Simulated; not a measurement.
The system is EuMo.

```xyz
2
Lattice="3.5314 0.0000 0.0000 0.0000 3.5314 0.0000 0.0000 0.0000 3.5314" Properties=species:S:1:pos:R:3 pbc="T T T"
Eu    1.7657    1.7657    1.7657
Mo    0.0000    0.0000    0.0000
```

The cell was built by a generator and needn't be a form met in nature.

Base run:

```yaml
Program: an electronic-structure code
Functional: r2SCAN
Potentials_or_basis: built-in PAW
Cutoff: "500 eV (not typed: the program's choice for these potentials)"
k_mesh: 6 × 6 × 6
Occupations: fermi-dirac, width 0.05 eV
Spin: collinear spin, ferrimagnetic start
Starting_moments: "[7.0, -0.5] μB"
```

Its results: band gap on the k mesh none (metal or under the smearing width); pressure 6.0 GPa; net moment 4.10 μB per cell.

Q: The run is repeated on the same cell with these changes: spin from collinear spin, ferrimagnetic start to non-collinear spin, random start; moments at the start from [7.0, -0.5] to [-0.5, -0.46, 3.28, -0.05, 0.04, -0.02]. What comes out?

A: Band gap on the k mesh none (metal or under the smearing width); pressure 5.2 GPa; net moment 8.98 μB per cell.

Caveats: the magnetic or orbital state may not be the lowest; spin-orbit coupling is left out, which moves the levels of the heavy elements; without U or exact exchange the f levels are misplaced, which can close gaps and shift moments and volumes; the PAW data sets come from PBE, with cores solved anew for the run's functional, which leaves a small shift of forces and pressure; the starting moments weren't kept (some runs).

Of two timed runs behind this (r2SCAN single point; inputs of 2 atoms), the shorter took 7.8 s of wall time and the longer 13 min, on 2 threads of Arm Neoverse V2. Launch command: `dft run input.yaml --threads 2 --pin off --max-ram 5632MiB --backend cpu --events-out ev --progress --plain --runs-dir out`. The hosts were shared, so the times are rough. The program was a development build.
